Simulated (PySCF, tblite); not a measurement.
# C₆H₁₁GeN: geometry, infrared bands and NMR shifts

Wanted: the infrared bands and NMR shifts of C₆H₁₁GeN (`C=C=C=C(CN)[CH2][GeH3]`), by calculation.

Computed with tblite 0.8.0 and PySCF 2.14.0, with density-fitted response routines of our own, on a single molecule in the gas phase. Atoms are numbered from 0 throughout.

### 1 Starting geometry

19 atoms, charge 0, multiplicity 1; geometry from: force field or distance geometry start.

Bonds of the start (Å): C0–C1 1.32, C1–C2 1.26, C2–C3 1.33, C3–C4 1.49, C4–N5 1.46, C3–C6 1.50, C6–Ge7 1.96, C0–H8 1.08, C0–H9 1.07, C4–H10 1.12, C4–H11 1.11, N5–H12 1.04, N5–H13 1.05, C6–H14 1.10, C6–H15 1.10, Ge7–H16 1.55, Ge7–H17 1.56, Ge7–H18 1.55.

### 2 Geometry optimisation with GFN2-xTB

The job: settings as JSON, then the geometry in Å.

```
{"job": {"kind": "relax", "xc": "GFN2-xTB", "basis": "xTB"}, "charge": 0, "multiplicity": 1}
C      3.334800    -1.199800     1.014000
C      2.222900    -0.758300     0.456900
C      1.155300    -0.339700    -0.068700
C      0.038200     0.106200    -0.628300
C     -0.019000     1.486100    -1.186000
N     -1.041200     2.271400    -0.505500
C     -1.148400    -0.811700    -0.729800
Ge    -1.898800    -1.162400     1.042000
H      3.287900    -1.957700     1.786600
H      4.277200    -0.800800     0.704500
H     -0.277300     1.416800    -2.274400
H      0.964700     1.997300    -1.109100
H     -1.095100     3.207500    -0.959800
H     -0.702300     2.445000     0.472200
H     -0.855300    -1.766100    -1.197900
H     -1.942600    -0.349900    -1.340600
H     -0.838500    -1.855700     1.929100
H     -3.142300    -2.096300     0.893000
H     -2.329800     0.177400     1.694200
```

The run is started by

```bash
$ OMP_NUM_THREADS=1 python probes_run.py task.json out
```

This one command runs all jobs of the session in turn.

Standard output:

```text
step      E/eV     max force
  0    -630.18464    1.171
  1    -630.27657    0.590
  2    -630.31752    0.578
  3    -630.35900    1.138
  4    -630.37956    1.205
  5    -630.40545    0.454
  6    -630.43397    0.411
  7    -630.45567    0.843
  8    -630.48471    0.694
  9    -630.50914    0.541
 10    -630.52735    0.314
 11    -630.53926    0.296
 12    -630.54967    0.261
 13    -630.55878    0.224
 14    -630.56499    0.172
 15    -630.56910    0.130
 16    -630.57205    0.132
 17    -630.57461    0.145
 18    -630.57654    0.123
 19    -630.57776    0.083
 20    -630.57864    0.104
 21    -630.57943    0.090
 22    -630.58012    0.068
 23    -630.58067    0.058
 24    -630.58121    0.063
 25    -630.58200    0.093
 26    -630.58300    0.092
 27    -630.58391    0.076
 28    -630.58454    0.051
 29    -630.58504    0.056
 30    -630.58563    0.071
 31    -630.58641    0.079
 32    -630.58738    0.083
 33    -630.58858    0.084
 34    -630.59009    0.107
 35    -630.59194    0.112
 36    -630.59397    0.102
 37    -630.59615    0.121
 38    -630.59867    0.126
 39    -630.60140    0.136
 40    -630.60395    0.114
 41    -630.60589    0.101
 42    -630.60718    0.073
 43    -630.60829    0.100
 44    -630.60961    0.105
 45    -630.61098    0.089
 46    -630.61224    0.103
 47    -630.61342    0.091
 48    -630.61458    0.081
 49    -630.61565    0.086
 50    -630.61661    0.076
 51    -630.61743    0.073
 52    -630.61814    0.072
 53    -630.61891    0.069
 54    -630.61998    0.089
 55    -630.62151    0.086
 56    -630.62300    0.099
 57    -630.62437    0.089
 58    -630.62540    0.079
 59    -630.62632    0.075
 60    -630.62737    0.089
 61    -630.62867    0.098
 62    -630.63009    0.085
 63    -630.63160    0.107
 64    -630.63340    0.139
 65    -630.63547    0.141
 66    -630.63770    0.141
 67    -630.63991    0.151
 68    -630.64253    0.186
 69    -630.64569    0.177
 70    -630.64939    0.150
 71    -630.65192    0.126
 72    -630.65390    0.128
 73    -630.65570    0.131
 74    -630.65817    0.124
 75    -630.66135    0.123
 76    -630.66359    0.109
 77    -630.66594    0.115
 78    -630.66829    0.139
 79    -630.67072    0.225
 80    -630.67445    0.188
 81    -630.67873    0.160
 82    -630.68524    0.141
 83    -630.68887    0.154
 84    -630.68919    0.358
 85    -630.69548    0.168
 86    -630.69928    0.129
 87    -630.70866    0.286
 88    -630.71803    0.381
 89    -630.73671    0.449
 90    -630.75362    0.380
 91    -630.76867    0.252
 92    -630.77412    0.226
 93    -630.72124    1.161
 94    -630.78252    0.269
 95    -630.78237    0.268
 96    -630.78758    0.104
 97    -630.78977    0.120
 98    -630.79491    0.163
 99    -630.79773    0.121
100    -630.79983    0.104
101    -630.80121    0.111
102    -630.80261    0.091
103    -630.80407    0.082
104    -630.80560    0.083
105    -630.80726    0.105
106    -630.80877    0.130
107    -630.80992    0.109
108    -630.81094    0.109
109    -630.81185    0.080
110    -630.81289    0.055
111    -630.81351    0.053
112    -630.81393    0.042
113    -630.81414    0.032
114    -630.81435    0.044
115    -630.81463    0.048
116    -630.81490    0.047
117    -630.81508    0.033
118    -630.81524    0.036
119    -630.81545    0.049
120    -630.81570    0.039
121    -630.81589    0.033
122    -630.81601    0.022
123    -630.81611    0.026
124    -630.81625    0.032
125    -630.81650    0.040
126    -630.81687    0.049
127    -630.81734    0.060
128    -630.81781    0.059
129    -630.81823    0.064
130    -630.81862    0.064
131    -630.81903    0.063
132    -630.81944    0.054
133    -630.81974    0.044
134    -630.81991    0.031
135    -630.82001    0.028
136    -630.82008    0.020
137    -630.82016    0.023
138    -630.82025    0.022
139    -630.82035    0.028
140    -630.82048    0.032
141    -630.82063    0.028
142    -630.82080    0.031
143    -630.82100    0.042
144    -630.82122    0.049
145    -630.82145    0.041
146    -630.82166    0.023
147    -630.82181    0.026
148    -630.82191    0.023
149    -630.82199    0.019
150    -630.82206    0.019
151    -630.82213    0.016
152    -630.82219    0.017
153    -630.82225    0.017
154    -630.82232    0.023
155    -630.82244    0.036
156    -630.82264    0.045
157    -630.82289    0.039
158    -630.82314    0.039
159    -630.82333    0.033
160    -630.82345    0.023
161    -630.82355    0.020
162    -630.82361    0.014
163    -630.82365    0.015
164    -630.82367    0.014
165    -630.82369    0.012
166    -630.82373    0.011
167    -630.82376    0.013
168    -630.82379    0.014
169    -630.82382    0.018
170    -630.82386    0.019
171    -630.82393    0.020
172    -630.82401    0.018
173    -630.82406    0.017
174    -630.82409    0.012
175    -630.82411    0.008
```

The steps of the relaxation: (not every step is listed)

```csv
step,energy from step 0 (eV),largest force (eV/Å)
0,0.0000,1.1706
1,-0.0919,0.5905
2,-0.1329,0.5777
3,-0.1744,1.1379
4,-0.1949,1.2051
5,-0.2208,0.4545
6,-0.2493,0.4111
7,-0.2710,0.8428
8,-0.3001,0.6942
24,-0.3966,0.0633
40,-0.4193,0.1137
56,-0.4384,0.0988
72,-0.4693,0.1276
88,-0.5334,0.3812
104,-0.6210,0.0827
120,-0.6311,0.0389
136,-0.6354,0.0200
152,-0.6376,0.0168
168,-0.6392,0.0140
170,-0.6392,0.0187
171,-0.6393,0.0201
172,-0.6394,0.0185
173,-0.6394,0.0169
174,-0.6395,0.0119
175,-0.6395,0.0084
```

Close pairs (by a distance rule), those that changed most:

```
   bond  before (Å)  after (Å)  change (Å)
Ge7–H18       1.551      1.493      -0.059
Ge7–H16       1.547      1.491      -0.056
Ge7–H17       1.562      1.519      -0.043
 N5–H13       1.049      1.015      -0.034
 C6–Ge7       1.956      1.989      +0.034
 N5–H12       1.042      1.015      -0.027
 C4–H10       1.121      1.095      -0.026
  C3–C6       1.504      1.484      -0.020
```

The end geometry stands in the next job.

### 3 Harmonic vibrations with GFN2-xTB

The job: settings as JSON, then the geometry in Å.

```
{"job": {"kind": "ir", "xc": "GFN2-xTB", "basis": "xTB"}, "charge": 0, "multiplicity": 1}
C      3.822499    -1.215489     0.523247
C      2.614172    -0.845909     0.183008
C      1.453088    -0.488082    -0.140680
C      0.240108    -0.121351    -0.494690
C     -0.084051     1.308817    -0.831611
N     -0.947368     1.808620     0.234016
C     -0.922057    -1.044211    -0.494330
Ge    -2.490314    -0.375661     0.531185
H      4.042904    -2.234327     0.798699
H      4.643210    -0.516288     0.540167
H     -0.654966     1.335663    -1.765433
H      0.835926     1.897624    -0.958458
H     -1.338462     2.713234    -0.007258
H     -0.403669     1.923488     1.083830
H     -0.630156    -2.018671    -0.101663
H     -1.265009    -1.196062    -1.522170
H     -2.203405     0.047792     1.931393
H     -3.385969    -1.595256     0.666444
H     -3.336283     0.625320    -0.183158
```

Standard output:

```text
mode    cm-1     km/mol
  1      39.3      1.05
  2      68.4      0.83
  3     108.0      1.04
  4     156.7     18.15
  5     174.5      9.34
  6     241.9      0.63
  7     262.1      2.22
  8     294.7     10.18
  9     331.3      2.58
 10     371.1     19.97
 11     445.2     10.95
 12     456.1      5.41
 13     473.2     50.89
 14     492.1      7.93
 15     534.9     11.45
 16     548.7     31.37
 17     644.0     39.69
 18     746.8    110.00
 19     769.9    248.31
 20     776.1    222.33
 21     811.2     36.13
 22     862.1    199.56
 23     914.7     76.80
 24     920.7    124.58
 25     972.0      1.71
 26    1021.2    150.46
 27    1037.2     29.55
 28    1081.4      9.36
 29    1089.0     11.27
 30    1163.8     14.91
 31    1208.2     27.73
 32    1219.6      3.87
 33    1263.5     56.70
 34    1331.3     11.99
 35    1398.6      5.70
 36    1440.2      2.66
 37    1469.1      0.13
 38    1541.5     36.95
 39    1723.5      0.44
 40    1879.4    448.54
 41    2020.6    314.54
 42    2085.2    456.86
 43    2186.3     97.16
 44    2877.0     81.71
 45    2916.2     46.98
 46    2941.0     51.42
 47    2980.2     29.86
 48    3074.2     24.16
 49    3083.6     25.74
 50    3378.9      3.27
 51    3405.0      4.19
```

Which atoms move in the most intense modes:

```
cm⁻¹  km/mol                                  atoms
 770   248.3  H18 36 %, H16 14 %, C6 12 %, H15 12 %
 776   222.3   H16 21 %, C6 17 %, H14 12 %, C4 11 %
 862   199.6           H16 37 %, H17 29 %, H18 27 %
 921   124.6           H17 46 %, H18 32 %, H16 20 %
1021   150.5  H12 30 %, H13 15 %, H11 14 %, N5 13 %
1879   448.5                               H17 93 %
2021   314.5                     H18 58 %, H16 36 %
2085   456.9                     H16 60 %, H18 38 %
```

### 4 Shielding tensors: PBE0/pcSseg-1

Settings changed since step 3:

```diff
@@ -1,2 +1,2 @@
-{"job": {"kind": "ir", "xc": "GFN2-xTB", "basis": "xTB"}, "charge": 0, "multiplicity": 1}
+{"job": {"kind": "nmr", "xc": "PBE0", "basis": "pcSseg-1"}, "charge": 0, "multiplicity": 1}
 C      3.822499    -1.215489     0.523247
```

Method: GIAO PBE0/pcSseg-1 NMR shielding, non-relativistic, gas phase.

Standard output:

```text
coarse grid: 70808 points
cycle   1  E = -2365.9577842153  dE =  3.564e-01  |g| = 9.075e-01  |ddm| = 4.376e+00
cycle   2  E = -2365.9440036521  dE =  1.378e-02  |g| = 8.949e-01  |ddm| = 1.170e+00
cycle   3  E = -2366.0325981532  dE = -8.859e-02  |g| = 1.047e-01  |ddm| = 6.682e-01
cycle   4  E = -2366.0338919191  dE = -1.294e-03  |g| = 5.944e-02  |ddm| = 1.333e-01
cycle   5  E = -2366.0347135964  dE = -8.217e-04  |g| = 1.682e-02  |ddm| = 6.869e-02
cycle   6  E = -2366.0347859353  dE = -7.234e-05  |g| = 5.461e-03  |ddm| = 1.930e-02
cycle   7  E = -2366.0347934590  dE = -7.524e-06  |g| = 1.511e-03  |ddm| = 5.632e-03
final grid: 150376 points
cycle   8  E = -2366.0348059853  dE =  1.198e-06  |g| = 2.616e-03  |ddm| = 5.381e-03
cycle   9  E = -2366.0348011466  dE =  4.839e-06  |g| = 4.911e-03  |ddm| = 7.006e-03
cycle  10  E = -2366.0348078005  dE = -6.654e-06  |g| = 5.064e-04  |ddm| = 4.583e-03
cycle  11  E = -2366.0348078699  dE = -6.940e-08  |g| = 7.545e-05  |ddm| = 5.075e-04
cycle  12  E = -2366.0348078713  dE = -1.483e-09  |g| = 1.477e-05  |ddm| = 9.689e-05
cycle  13  E = -2366.0348078714  dE = -3.229e-11  |g| = 2.148e-06  |ddm| = 1.233e-05
converged SCF energy = -2366.0348078714

GIAO shielding tensors (ppm)
atom      isotropic    diamagn.    paramagn.     s11        s22        s33       span
  0 C       92.705     266.346    -173.640     23.592     82.617    171.908    148.316
  1 C        5.337     259.550    -254.213    -32.293     22.216     26.089     58.382
  2 C       17.366     247.336    -229.970     -1.539      4.554     49.084     50.623
  3 C       51.358     264.118    -212.760    -14.464     12.030    156.509    170.972
  4 C      133.283     244.607    -111.324    114.900    138.409    146.540     31.640
  5 N      207.248     317.306    -110.058    192.279    209.268    220.196     27.918
  6 C      163.529     247.310     -83.781    144.628    155.885    190.073     45.445
  7 Ge    1563.108    2751.903   -1188.795   1489.394   1524.379   1675.552    186.157
  8 H       26.435      30.691      -4.256     24.351     25.395     29.560      5.209
  9 H       26.445      30.563      -4.118     24.394     25.308     29.633      5.239
 10 H       28.345      30.359      -2.014     25.824     26.436     32.775      6.951
 11 H       27.841      30.794      -2.954     22.797     26.934     33.791     10.994
 12 H       30.738      30.935      -0.197     24.754     27.243     40.217     15.463
 13 H       31.170      32.638      -1.469     26.144     28.737     38.629     12.484
 14 H       29.507      30.962      -1.455     24.429     28.943     35.150     10.721
 15 H       29.482      29.274       0.208     25.039     27.566     35.839     10.800
 16 H       27.724      28.655      -0.930     20.846     24.309     38.019     17.173
 17 H       27.794      27.820      -0.027     20.555     22.293     40.533     19.978
 18 H       27.495      28.853      -1.357     20.190     24.176     38.119     17.929
```

It took 85 s on 1 thread of Arm Neoverse N1, shared host; peak memory 1 GiB.

Shifts follow as δ = σ(reference) − σ, with reference shieldings (ppm) from runs at the same level and on the same kind of geometry: ¹H TMS 31.72, ¹³C TMS 186.9, ¹⁵N NH3 267.7, ⁷³Ge GeMe4 1331. The references are single molecules in the gas phase, so shifts against H2O, NH3, PH3, H3PO4 or CFCl3 are not on the usual liquid scales and can be off by tens of ppm. Atoms listed in one row are averaged.

```
        atoms                                              environment  σ (ppm)  δ (ppm)
           C1                               inner carbon of a cumulene      5.3    181.6
           C2                               inner carbon of a cumulene     17.4    169.6
           C3                terminal carbon of a cumulated C=C=C unit     51.4    135.6
           C0                terminal carbon of a cumulated C=C=C unit     92.7     94.2
           C4                              allylic sp3 CH2 bonded to N    133.3     53.6
           C6                             allylic sp3 CH2 bonded to Ge    163.5     23.4
       H8, H9  hydrogen on a terminal carbon of a cumulated C=C=C unit    26.44     5.28
H16, H17, H18                      hydrogen on a germanium bonded to C    27.67     4.05
     H10, H11               hydrogen on an allylic sp3 CH2 bonded to N    28.09     3.62
     H14, H15              hydrogen on an allylic sp3 CH2 bonded to Ge    29.49     2.22
     H12, H13                            hydrogen on an amine nitrogen    30.95     0.76
           N5                                           amine nitrogen    207.2     60.5
          Ge7                               germanium bonded to C, 3 H     1563     -232
```

The run also stored atomic charges by several schemes (e):

| atoms | Mulliken | IAO | Hirshfeld | ESP fit |
| --- | --- | --- | --- | --- |
| C0 | -0.19 | -0.35 | -0.10 | -0.59 |
| C1 | -0.22 | -0.02 | -0.04 | 0.17 |
| C2 | 0.28 | -0.08 | -0.05 | -0.17 |
| C3 | -0.47 | 0.02 | 0.01 | -0.09 |
| C4 | 0.04 | -0.15 | -0.02 | 0.14 |
| N5 | -0.47 | -0.54 | -0.18 | -0.54 |
| C6 | -0.36 | -0.50 | -0.14 | -0.13 |
| Ge7 | 0.30 | 0.50 | 0.28 | 0.39 |

Mayer bond orders: C0–C1 2.05, C1–C2 1.70, C2–C3 1.59, C3–C4 1.06, C4–N5 1.01, C3–C6 1.08, C6–Ge7 0.90.

### 5 Summary of results

```
                                                              quantity                                      value
                             strongest single infrared mode (GFN2-xTB)                      2085 cm⁻¹, 457 km/mol
                                          zero-point energy (GFN2-xTB)                              90.4 kcal/mol
                                ¹³C shifts against TMS (PBE0/pcSseg-1)  181.6, 169.6, 135.6, 94.2, 53.6, 23.4 ppm
¹H shifts against TMS (PBE0/pcSseg-1, means over atoms taken as alike)           5.28, 4.05, 3.62, 2.22, 0.76 ppm
                                ¹⁵N shifts against NH3 (PBE0/pcSseg-1)                                   60.5 ppm
                             ⁷³Ge shifts against GeMe4 (PBE0/pcSseg-1)                                   -232 ppm
```

What this shows: Relaxing lowered the energy by 0.639 eV in 175 steps; the close pair that moved most is Ge7–H18, from 1.551 to 1.493 Å. No mode is imaginary among the 51: a minimum at this level. The strongest single mode, at 2085 cm⁻¹, moves mainly H16 and H18. GFN2-xTB is a fitted tight-binding method: band positions and strengths are rough. Its intensities can rank the bands wrongly. The most deshielded hydrogen is H8, H9 (mean) (hydrogen on a terminal carbon of a cumulated C=C=C unit), at 5.28 ppm: olefinic region. At PBE0/pcSseg-1: The largest span, 186 ppm, is at Ge7, where the paramagnetic term is -1189 ppm. Spin-orbit coupling is left out, which matters for shieldings and couplings at and beside the heavy atoms.
